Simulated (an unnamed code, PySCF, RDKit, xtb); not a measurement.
**CH2BF2O+: a search for the lowest isomer**

Task: start from the formula CH2BF2O+ (charge +1), draw up candidate structures, narrow them down in stages, and characterise the one that lies lowest at 298.15 K.

Plan: many cheap relaxations first (GFN2-xTB), then density-functional screening, relaxation at PBE0-D3(BJ)/def2-SVP, vibrations and a final energy. The numbers are computed, not measured.

10 further runs of the same task are left out: 1 that didn't finish, 9 set aside as unsound or not needed.

## (1) Possible bonding patterns

All bonding patterns within simple valence rules are listed by program: one Lewis structure each, at most two rings and one unusual centre or charged pair. O–O, O–halogen and N–halogen bonds and N–N–N chains are not drawn. That gives 17 candidates.

c029 F[B+]OCF; c107 FB1[OH+][C@@H]1F; c132 [OH2+]/C(F)=B/F; c181 BO[C+](F)F; c185 [BH+]C(O)(F)F; c259 FC1(F)B[OH+]1; c402 [BH+]OC(F)F; c471 OB(F)[CH+]F; c528 [OH2+]B=C(F)F; c547 [CH2+]OB(F)F; c605 O[C@H](F)[B+]F; c668 O[C+](F)BF; c804 O[CH+]B(F)F; c822 OB[C+](F)F; c829 O[B+]C(F)F; c981 FBO[CH+]F; c983 [OH2+]/C(F)=B\F.

Candidates are built by distance geometry, with a force field where one applies, in up to four conformers (letters a to d). 6 starts with atoms placed at random are added, to find patterns that the rules miss.

## (2) Cheap relaxation of all starts

All 26 starts are relaxed the same way. One of them, c983a (enumerated, embedded by distance geometry), in full:

The input, start.xyz:

```xyz
7
c983a
C     -0.270279     1.031701     1.125929
B      1.220490     0.765474     0.966349
F     -1.019612     1.798070     0.273380
F      2.566974     0.337587     1.175578
O     -0.885801     0.294661     2.100722
H     -1.085810     0.836991     2.935859
H     -1.105521    -0.623032     2.082688
```

Command:

```sh
$ xtb start.xyz --gfn 2 --opt --chrg 1
```

Standard output, shortened:

```text
* xtb version 6.7.1
[...]
          :  # basis functions                  22          :
[...]
          :  # electrons                        28          :
[...]
          :  Hamiltonian                  GFN2-xTB          :
[...]
          :  net charge                          1          :
          :  unpaired electrons                  0          :
[...]
   *** convergence criteria satisfied after 12 iterations ***
[...]
   *** GEOMETRY OPTIMIZATION CONVERGED AFTER 26 ITERATIONS ***
[...]
   *** convergence criteria satisfied after 3 iterations ***
[...]
         ::                     SUMMARY                     ::
         :::::::::::::::::::::::::::::::::::::::::::::::::::::
         :: total energy             -17.387220967376 Eh    ::
         :: gradient norm              0.000754268737 Eh/a0 ::
         :: HOMO-LUMO gap              2.734093567929 eV    ::
         ::.................................................::
         :: SCC energy               -17.494029021236 Eh    ::
         :: -> isotropic ES            0.165257786224 Eh    ::
         :: -> anisotropic ES          0.001259956943 Eh    ::
         :: -> anisotropic XC         -0.008723530111 Eh    ::
         :: -> dispersion             -0.002120908610 Eh    ::
         :: repulsion energy           0.106808053859 Eh    ::
         :: add. restraining           0.000000000000 Eh    ::
         :: total charge               1.000000000000 e     ::
         :::::::::::::::::::::::::::::::::::::::::::::::::::::
[...]
        14        2.0000           -0.6115467             -16.6410 (HOMO)
        15                         -0.5110706             -13.9069 (LUMO)
[...]
     #   Z          covCN         q      C6AA      α(0)
     1   6 C        2.537     0.122    25.398     8.236
     2   5 B        1.630     0.425    32.924    12.092
     3   9 F        0.784    -0.173    10.958     3.910
     4   9 F        0.722    -0.022     9.556     3.650
     5   8 O        2.448    -0.199    17.291     5.616
     6   1 H        0.801     0.424     0.444     1.047
     7   1 H        0.801     0.423     0.444     1.047
[...]
     #   Z sym  total        # sym  WBO       # sym  WBO       # sym  WBO
 ---------------------------------------------------------------------------
     1   6 C    3.630 --     2 B    1.686     3 F    0.974     5 O    0.873
     2   5 B    3.256 --     1 C    1.686     4 F    1.444
     3   9 F    1.127 --     1 C    0.974
     4   9 F    1.564 --     2 B    1.444
     5   8 O    2.536 --     1 C    0.873     7 H    0.803     6 H    0.803
     6   1 H    0.821 --     5 O    0.803
     7   1 H    0.821 --     5 O    0.803
 ---------------------------------------------------------------------------
[...]
molecular dipole:
                 x           y           z       tot (Debye)
 q only:       -0.693       0.568       3.882
   full:       -0.773       0.536       3.947      10.313
molecular quadrupole (traceless):
[...]
          | TOTAL ENERGY              -17.387220967376 Eh   |
          | GRADIENT NORM               0.000754268737 Eh/α |
          | HOMO-LUMO GAP               2.734093567929 eV   |
           -------------------------------------------------
[...]
```

## (3) The minima found

25 of the 26 relaxations converged; 6 ended on a minimum already found. 19 distinct structures remain:

```csv
label,start,SMILES after,spin,energy (kcal/mol),note
c547a,drawn,[CH2+]OB(F)F,singlet,0.0,
c029b,drawn,F[B+]OCF,singlet,0.0,
c981a,drawn,FBO[CH+]F,singlet,11.8,
c804a,drawn,O[CH+]B(F)F,singlet,18.3,
c402a,drawn,[BH+]OC(F)F,singlet,22.1,
c829a,drawn,O[B+]C(F)F,singlet,32.3,
c668a,drawn,O[C+](F)BF,singlet,33.1,
c181a,drawn,BO[C+](F)F,singlet,35.8,
c107a,drawn,FB1[OH+][C@@H]1F,singlet,41.8,
c471a,drawn,OB(F)[CH+]F,singlet,45.4,
c259a,drawn,OB[C+](F)F,singlet,51.6,bonds changed
c822a,drawn,OB[C+](F)F,singlet,52.4,
c193,random,[C][OH].[F][BH][F] ‡,singlet,61.9,fell apart
c489,random,[C][O][BH]([F])[FH] ‡,singlet,64.3,
c983a,drawn,[OH2+]/C(F)=B\F,singlet,68.2,
c924,random,FB[OH+][C]F,singlet,70.0,
c528a,drawn,[OH2+]B=C(F)F,singlet,81.0,
c948,random,F.FC1=[O+]B1,singlet,85.0,fell apart
c271,random,[CH][B]([F])[F][OH] ‡,singlet,197.3,
```

‡ marks the bonded skeleton alone, with all bonds drawn single: no Lewis structure was assigned that passes a check against the bond lengths.

## (4) Second filter: single points

A choice of the minima (the low ones first, few conformers of a pattern, up to a cap) and the lowest that fell apart get a single point at r2SCAN-D4/def2-SVP on the tight-binding geometry, and one at HF/STO-3G for comparison. The lowest singlets are also tried as triplets at the same geometry (label ending in t). The first, c547a:

The input, input.yaml:

```yaml
crystal:
  periodic: [false, false, false]
  atoms:
    - {symbol: C, position_ang: [-0.312384, -1.507672, 2.878612]}
    - {symbol: B, position_ang: [1.355301, -0.164076, 1.711789]}
    - {symbol: F, position_ang: [1.454077, 0.562385, 0.672916]}
    - {symbol: F, position_ang: [2.312055, -0.461259, 2.512459]}
    - {symbol: O, position_ang: [0.015099, -0.699231, 2.011866]}
    - {symbol: H, position_ang: [0.401745, -1.978105, 3.571533]}
    - {symbol: H, position_ang: [-1.379027, -1.769259, 2.952559]}
basis:
  gaussian:
    orbitals: def2-SVP
hamiltonian:
  xc: r2scan
  dispersion: d4
output:
  orbitals: {seedname: orbitals}
scf:
  lower_state_search: off
total_charge: 1
```

Command:

```sh
$ dft run input.yaml --threads 1 --pin off --max-ram 2610MiB --events-out events.jsonl --progress --plain --runs-dir runs
```

Standard output, shortened:

```text
Warning: RAYON_NUM_THREADS=1 ignored (pool sized by the plan → 1); use --threads N
Functional definition: r2SCAN
  name "r2SCAN"
[...]
867 factors; their error is unknown
[...]
mean field -9209.74876041 eV, -338.4520243533 hartree, gradient 1.5e-6 eV, S^2 0.000000; 0 other end points of the search recorded, 0 dependent functions left out
reference -9209.74876836 eV, -338.4520246453 hartree; 19, 19 occupied and 61, 61 virtual orbitals, 867 factors
Total energy: -9209.76938842 eV, -338.4527824187 hartree
Checks for a lower state left out: stability, starts, cluster_reference, orbital_swaps, neighbouring_geometries, increment
```

Run time: 4.2 s. Hardware: 1 thread of AMD EPYC (Zen 3), shared host; peak memory 0.11 GiB.

Relative energies in kcal/mol, each column from its lowest structure that stays in one piece:

```csv
label,SMILES,spin,GFN2-xTB,HF/STO-3G,r2SCAN-D4/def2-SVP
c547a,[CH2+]OB(F)F,singlet,0.0,0.0,0.0
c804a,O[CH+]B(F)F,singlet,18.3,28.9,20.5
c981a,FBO[CH+]F,singlet,11.8,36.5,35.6
c029b,F[B+]OCF,singlet,0.0,26.5,36.7
c402a,[BH+]OC(F)F,singlet,22.1,61.9,70.3
c193,[C][OH].[F][BH][F] ‡,singlet,61.9,92.6,90.0
c547at,[CH2+]OB(F)F,triplet,–,–,96.3
c804at,O[CH+]B(F)F,triplet,–,–,99.2
c981at,FBO[CH+]F,triplet,–,–,174.2
```

‡ marks the bonded skeleton alone, with all bonds drawn single: no Lewis structure was assigned that passes a check against the bond lengths.

## (5) Third filter: density-functional geometries

3 candidates are relaxed at PBE0-D3(BJ)/def2-SVP (chosen among the lowest in one piece). The first, c547a:

input.yaml: that of step 4 with these lines changed.

```diff
@@ -11,11 +11,6 @@
 basis:
-  gaussian:
-    orbitals: def2-SVP
-hamiltonian:
-  xc: r2scan
-  dispersion: d4
-output:
-  orbitals: {seedname: orbitals}
-scf:
-  lower_state_search: off
+  gaussian: {orbitals: def2-SVP}
 total_charge: 1
+hamiltonian: {xc: pbe0, dispersion: d3bj}
+scf: {lower_state_search: off}
+relax: {f_tol: 0.003}
```

Command:

```sh
$ dft run input.yaml --threads 1 --pin off --max-ram 2610MiB --events-out events.jsonl --progress --plain --runs-dir runs
```

Standard output, shortened:

```text
Warning: RAYON_NUM_THREADS=1 ignored (pool sized by the plan → 1); use --threads N
[...]
Functional definition: PBE0
  name "PBE0"
[...]
858 factors; integrals over basis functions are off by at most 3.5e-4 eV
[...]
mean field -9204.67430353 eV, -338.2655415023 hartree, gradient 5.2e-6 eV, S^2 0.000000; 0 other end points of the search recorded, 0 dependent functions left out
[...]
reference -9204.67432421 eV, -338.2655422625 hartree; 19, 19 occupied and 61, 61 virtual orbitals, 858 factors
relax step   1: F+E_penalty+E_count = -9204.75063271 eV  Δ(F+E_penalty+E_count) = +0.000e0 eV  max|allowed force component| = 5.702e-1 eV/Å  Δτ_max = 0.0000 Å  (14 SCF iters, accepted)
[...]
relax step   3: F+E_penalty+E_count = -9204.74774762 eV  Δ(F+E_penalty+E_count) = +2.236e-2 eV  max|allowed force component| = 7.688e-1 eV/Å  Δτ_max = 0.0705 Å  (21 SCF iters, rejected (line search))
[...]
relax step  10: F+E_penalty+E_count = -9204.78469948 eV  Δ(F+E_penalty+E_count) = -3.400e-6 eV  max|allowed force component| = 5.870e-4 eV/Å  Δτ_max = 0.0005 Å  (13 SCF iters, accepted)
Total energy: -9204.78472007 eV, -338.2695992354 hartree
Atom 0 at    -0.306509    -1.493503     2.875302 Å, force    -0.000499     0.000001    -0.000234 eV/Å
Atom 1 at     1.354948    -0.180259     1.710003 Å, force    -0.000430    -0.000079    -0.000109 eV/Å
Atom 2 at     1.439463     0.609027     0.715255 Å, force    -0.000049    -0.000153     0.000212 eV/Å
Atom 3 at     2.271502    -0.577338     2.519510 Å, force     0.000216     0.000052     0.000067 eV/Å
Atom 4 at    -0.005656    -0.712057     1.960089 Å, force     0.000269     0.000446    -0.000502 eV/Å
Atom 5 at     0.454950    -1.856043     3.590550 Å, force     0.000565    -0.000326     0.000587 eV/Å
Atom 6 at    -1.361832    -1.807044     2.941025 Å, force    -0.000072     0.000059    -0.000022 eV/Å
Dipole moment:    -0.788362    -0.707363     0.662053 e Å
Checks for a lower state left out: stability, starts, cluster_reference, orbital_swaps, neighbouring_geometries, increment
```

It took 54 s on 1 thread of AMD EPYC (Zen 3), shared host; peak memory 0.15 GiB.

Energy change by step (eV): 0.0000, -0.0195, 0.0029, -0.0303, -0.0337, -0.0340, -0.0340, -0.0341, -0.0337, -0.0341.

After the run. Bond lengths: B2–F3 1.273 Å, B2–F4 1.286 Å, C1–O5 1.240 Å, B2–O5 1.482 Å, C1–H6 1.106 Å, C1–H7 1.103 Å. Angles: F3–B2–F4 129.5°, F3–B2–O5 114.5°, F4–B2–O5 115.9°, C1–O5–B2 125.0°, O5–C1–H6 121.1°, O5–C1–H7 117.1°, H6–C1–H7 121.8°.

## (6) After refinement

```csv
label,spin,r2SCAN-D4/def2-SVP (kcal/mol),"PBE0-D3(BJ)/def2-SVP, relaxed (kcal/mol)",time
c547a,singlet,0.0,0.0,54 s
c804a,singlet,20.5,18.6,41 s
c981a,singlet,35.6,34.1,79 s
```

c547a: Bond lengths: B2–F3 1.273 Å, B2–F4 1.286 Å, C1–O5 1.240 Å, B2–O5 1.482 Å, C1–H6 1.106 Å, C1–H7 1.103 Å. Angles: F3–B2–F4 129.5°, F3–B2–O5 114.5°, F4–B2–O5 115.9°, C1–O5–B2 125.0°, O5–C1–H6 121.1°, O5–C1–H7 117.1°, H6–C1–H7 121.8°.

c804a: Bond lengths: C1–B2 1.643 Å, B2–F3 1.287 Å, B2–F4 1.289 Å, C1–O5 1.248 Å, O5–H6 0.984 Å, C1–H7 1.107 Å. Angles: C1–B2–F3 117.4°, C1–B2–F4 116.1°, F3–B2–F4 126.5°, B2–C1–O5 117.5°, B2–C1–H7 123.3°, O5–C1–H7 119.1°, C1–O5–H6 116.6°.

c981a: Bond lengths: B2–F3 1.275 Å, C1–F4 1.259 Å, C1–O5 1.226 Å, B2–O5 1.478 Å, B2–H6 1.191 Å, C1–H7 1.103 Å. Angles: F3–B2–O5 113.1°, F4–C1–O5 121.2°, C1–O5–B2 140.3°, F3–B2–H6 130.3°, O5–B2–H6 116.5°, F4–C1–H7 117.3°, O5–C1–H7 121.4°.

## (7) Vibrations and thermal terms

The lowest few in one piece go on as finalists. Harmonic vibrations at PBE0-D3(BJ)/def2-SVP test each finalist and give the zero-point energy and the thermal terms. The first, c547a:

The input, input.yaml:

```yaml
crystal:
  periodic: [false, false, false]
  atoms:
    - {symbol: C, position_ang: [-0.306509, -1.493503, 2.875302]}
    - {symbol: B, position_ang: [1.354948, -0.180259, 1.710003]}
    - {symbol: F, position_ang: [1.439463, 0.609027, 0.715255]}
    - {symbol: F, position_ang: [2.271502, -0.577338, 2.519510]}
    - {symbol: O, position_ang: [-0.005656, -0.712057, 1.960089]}
    - {symbol: H, position_ang: [0.454950, -1.856043, 3.590550]}
    - {symbol: H, position_ang: [-1.361832, -1.807044, 2.941025]}
basis:
  gaussian: {orbitals: def2-SVP}
total_charge: 1
scf: {lower_state_search: off}
hamiltonian: {xc: pbe0, dispersion: d3bj}
phonons: {}
```

Command:

```sh
$ dft run input.yaml --threads 1 --pin off --max-ram 2610MiB --events-out events.jsonl --progress --plain --runs-dir runs
```

Standard output, shortened:

```text
Warning: RAYON_NUM_THREADS=1 ignored (pool sized by the plan → 1); use --threads N
[... 2 set-up lines as earlier in the session ...]
[...]
861 factors; integrals over basis functions are off by at most 3.8e-4 eV
[...]
mean field -9204.70777529 eV, -338.2667715670 hartree, gradient 5.5e-6 eV, S^2 0.000000; 0 other end points of the search recorded, 0 dependent functions left out
[...]
reference -9204.70779580 eV, -338.2667723207 hartree; 19, 19 occupied and 61, 61 virtual orbitals, 861 factors
[...]
861 factors; integrals over basis functions are off by at most 3.8e-4 eV
mean field -9204.70754897 eV, -338.2667632497 hartree, gradient 1.1e-6 eV, S^2 0.000000; 0 other end points of the search recorded, 0 dependent functions left out
[...]
reference -9204.70756947 eV, -338.2667640032 hartree; 19, 19 occupied and 61, 61 virtual orbitals, 861 factors
[...]
861 factors; integrals over basis functions are off by at most 3.8e-4 eV
[...]
Total energy: -9204.78471973 eV, -338.2695992228 hartree
Atom 0 at    -0.306509    -1.493503     2.875302 Å, force    -0.000437    -0.000003    -0.000208 eV/Å
Atom 1 at     1.354948    -0.180259     1.710003 Å, force    -0.000411    -0.000124    -0.000048 eV/Å
Atom 2 at     1.439463     0.609027     0.715255 Å, force    -0.000041    -0.000100     0.000148 eV/Å
Atom 3 at     2.271502    -0.577338     2.519510 Å, force     0.000211     0.000078     0.000033 eV/Å
Atom 4 at    -0.005656    -0.712057     1.960089 Å, force     0.000244     0.000486    -0.000562 eV/Å
Atom 5 at     0.454950    -1.856043     3.590550 Å, force     0.000512    -0.000399     0.000664 eV/Å
Atom 6 at    -1.361832    -1.807044     2.941025 Å, force    -0.000078     0.000062    -0.000027 eV/Å
Dipole moment:    -0.788360    -0.707362     0.662053 e Å
Vibrations: 69.49 226.93 402.94 423.76 517.18 687.55 752.95 1231.36 1246.29 1265.74 1480.23 1702.97 1720.01 3087.76 3240.85 cm⁻¹, zero-point energy 1.119330 eV
Checks for a lower state left out: stability, starts, cluster_reference, orbital_swaps, neighbouring_geometries, increment
```

Run time: 2.8 min. Hardware: 1 thread of AMD EPYC (Zen 3), shared host; peak memory 0.14 GiB.

## (8) Thermal terms of the finalists

At 298.15 K and 1 atm, ideal gas, rigid rotor and harmonic oscillator:

```csv
label,SMILES,spin,point group,lowest mode (cm⁻¹),zero-point (kcal/mol),G − E (kcal/mol)
c547a,[CH2+]OB(F)F,singlet,Cs,69,25.8,7.7
c804a,O[CH+]B(F)F,singlet,C1,17i,26.1,8.3
c981a,FBO[CH+]F,singlet,C1,41,25.0,5.9
```

Chiral structures get −RT ln 2 for their mirror image.

c804a keeps an imaginary mode, a small one that points to a nearly free motion; the harmonic terms are rough for it.

## (9) The final energy

Single points at CCSD(T)/def2-SVP + MP2/def2-TZVPP - MP2/def2-SVP on the refined geometries decide the order.

c547a, CCSD(T)/def2-SVP:

input.yaml: that of step 7 with these lines changed.

```diff
@@ -13,4 +13,3 @@
 total_charge: 1
-scf: {lower_state_search: off}
-hamiltonian: {xc: pbe0, dispersion: d3bj}
-phonons: {}
+magnetization: {spin_polarized: false, initial_magnetization: 0}
+correlation: {method: ccsd_t, frozen_orbitals: {B: 1, H: 0, O: 1, F: 1, C: 1}}
```

Command:

```sh
$ dft run input.yaml --threads 1 --pin off --max-ram 2610MiB --events-out events.jsonl --progress --plain --runs-dir runs
```

Standard output, shortened:

```text
Warning: RAYON_NUM_THREADS=1 ignored (pool sized by the plan → 1); use --threads N
Functional definition: HF
  name "HF"
[...]
776 factors; integrals over basis functions are off by at most 1.2e-3 eV
[...]
mean field -9171.34373015 eV, -337.0406655230 hartree, gradient 3.0e-6 eV, S^2 0.000000; 0 other end points of the search recorded, 0 dependent functions left out
5 core orbitals not correlated: weight in the atoms' cores, before any rotation towards them, 1.000 or more for the frozen orbitals, at most 0.000 for the correlated occupied ones
reference -9171.34373015 eV, -337.0406655230 hartree; 14, 14 occupied and 61, 61 virtual orbitals, 776 factors
second order -20.02866148 eV of doubles, -0.00000000 eV of singles
cycle   1  -20.02318676 eV  change    5.5e-3 eV  update   1.1e-1
[...]
cycle   9  -20.64135356 eV  change    2.0e-5 eV  update   3.2e-5
perturbative correction -0.47996946 eV, -0.0176385522 hartree
Total energy: -9192.46505317 eV, -337.8168598273 hartree
```

It took 12 s on 1 thread of AMD EPYC (Zen 3), shared host; peak memory 0.27 GiB.

## (10) c547a at MP2/def2-TZVPP

The input, input.yaml:

```yaml
basis:
  gaussian:
    orbitals: def2-TZVPP
crystal:
  periodic: [false, false, false]
  atoms:
    - symbol: C
      position_ang: [-0.306509, -1.493503, 2.875302]
    - symbol: B
      position_ang: [1.354948, -0.180259, 1.710003]
    - symbol: F
      position_ang: [1.439463, 0.609027, 0.715255]
    - symbol: F
      position_ang: [2.271502, -0.577338, 2.519510]
    - symbol: O
      position_ang: [-0.005656, -0.712057, 1.960089]
    - symbol: H
      position_ang: [0.454950, -1.856043, 3.590550]
    - symbol: H
      position_ang: [-1.361832, -1.807044, 2.941025]
total_charge: 1
correlation:
  method: mp2
  frozen_orbitals: {B: 1, H: 0, O: 1, F: 1, C: 1}
```

Command:

```sh
$ dft run input.yaml --threads 1 --pin off --max-ram 2610MiB --events-out events.jsonl --progress --plain --runs-dir runs
```

Standard output:

```text
Warning: RAYON_NUM_THREADS=1 ignored (pool sized by the plan → 1); use --threads N
[... 2 set-up lines as earlier in the session ...]
  exchange = exact_x
  correlation = 0
1175 factors; integrals over basis functions are off by at most 1.0e-3 eV
mean field evaluation 1: about -9177.0295 eV, gradient 6.1e1 eV
mean field evaluation 2: about -9177.2076 eV, gradient 6.1e1 eV
mean field evaluation 4: about -9182.6816 eV, gradient 2.8e0 eV
mean field evaluation 8: about -9182.7308 eV, gradient 2.5e-1 eV
mean field -9182.73102232 eV, -337.4591407916 hartree, gradient 3.1e-6 eV, S^2 0.000000; 0 other end points of the search recorded, 0 dependent functions left out
5 core orbitals not correlated: weight in the atoms' cores, before any rotation towards them, 1.000 or more for the frozen orbitals, at most 0.000 for the correlated occupied ones
reference -9182.73102232 eV, -337.4591407916 hartree; 14, 14 occupied and 164, 164 virtual orbitals, 1175 factors
second order -25.71085721 eV of doubles, -0.00000000 eV of singles
Total energy: -9208.44187953 eV, -338.4039973666 hartree
```

Wall time 11 s (1 thread of AMD EPYC (Zen 3), shared host); peak memory 0.32 GiB.

## (11) c804a at CCSD(T)/def2-SVP

The input, input.yaml:

```yaml
basis:
  gaussian: {orbitals: def2-SVP}
crystal:
  periodic: [false, false, false]
  atoms:
    - {symbol: C, position_ang: [0.534771, -1.350063, 2.487962]}
    - {symbol: B, position_ang: [1.082444, 0.053968, 1.834158]}
    - {symbol: F, position_ang: [0.233337, 1.009701, 1.689523]}
    - {symbol: F, position_ang: [2.331210, 0.083680, 1.517145]}
    - {symbol: O, position_ang: [-0.633234, -1.365287, 2.926484]}
    - {symbol: H, position_ang: [-0.946558, -2.212222, 3.318531]}
    - {symbol: H, position_ang: [1.148560, -2.268042, 2.558120]}
total_charge: 1
correlation: {method: ccsd_t, frozen_orbitals: {B: 1, H: 0, O: 1, F: 1, C: 1}}
```

Command:

```sh
$ dft run input.yaml --threads 1 --pin off --max-ram 2610MiB --events-out events.jsonl --progress --plain --runs-dir runs
```

Standard output, shortened:

```text
Warning: RAYON_NUM_THREADS=1 ignored (pool sized by the plan → 1); use --threads N
[... 2 set-up lines as earlier in the session ...]
[...]
775 factors; integrals over basis functions are off by at most 1.2e-3 eV
[...]
mean field -9170.29897932 eV, -337.0022716380 hartree, gradient 1.2e-6 eV, S^2 0.000000; 0 other end points of the search recorded, 0 dependent functions left out
5 core orbitals not correlated: weight in the atoms' cores, before any rotation towards them, 1.000 or more for the frozen orbitals, at most 0.000 for the correlated occupied ones
reference -9170.29897932 eV, -337.0022716380 hartree; 14, 14 occupied and 61, 61 virtual orbitals, 775 factors
second order -20.18212859 eV of doubles, -0.00000000 eV of singles
cycle   1  -20.16547559 eV  change    1.7e-2 eV  update   1.2e-1
[...]
cycle  11  -20.79951474 eV  change    6.5e-6 eV  update   4.9e-6
perturbative correction -0.49279322 eV, -0.0181098168 hartree
Total energy: -9191.59128728 eV, -337.7847495230 hartree
```

Run time: 16 s. Hardware: 1 thread of AMD EPYC (Zen 3), shared host; peak memory 0.27 GiB.

[end of part 1 of 2]
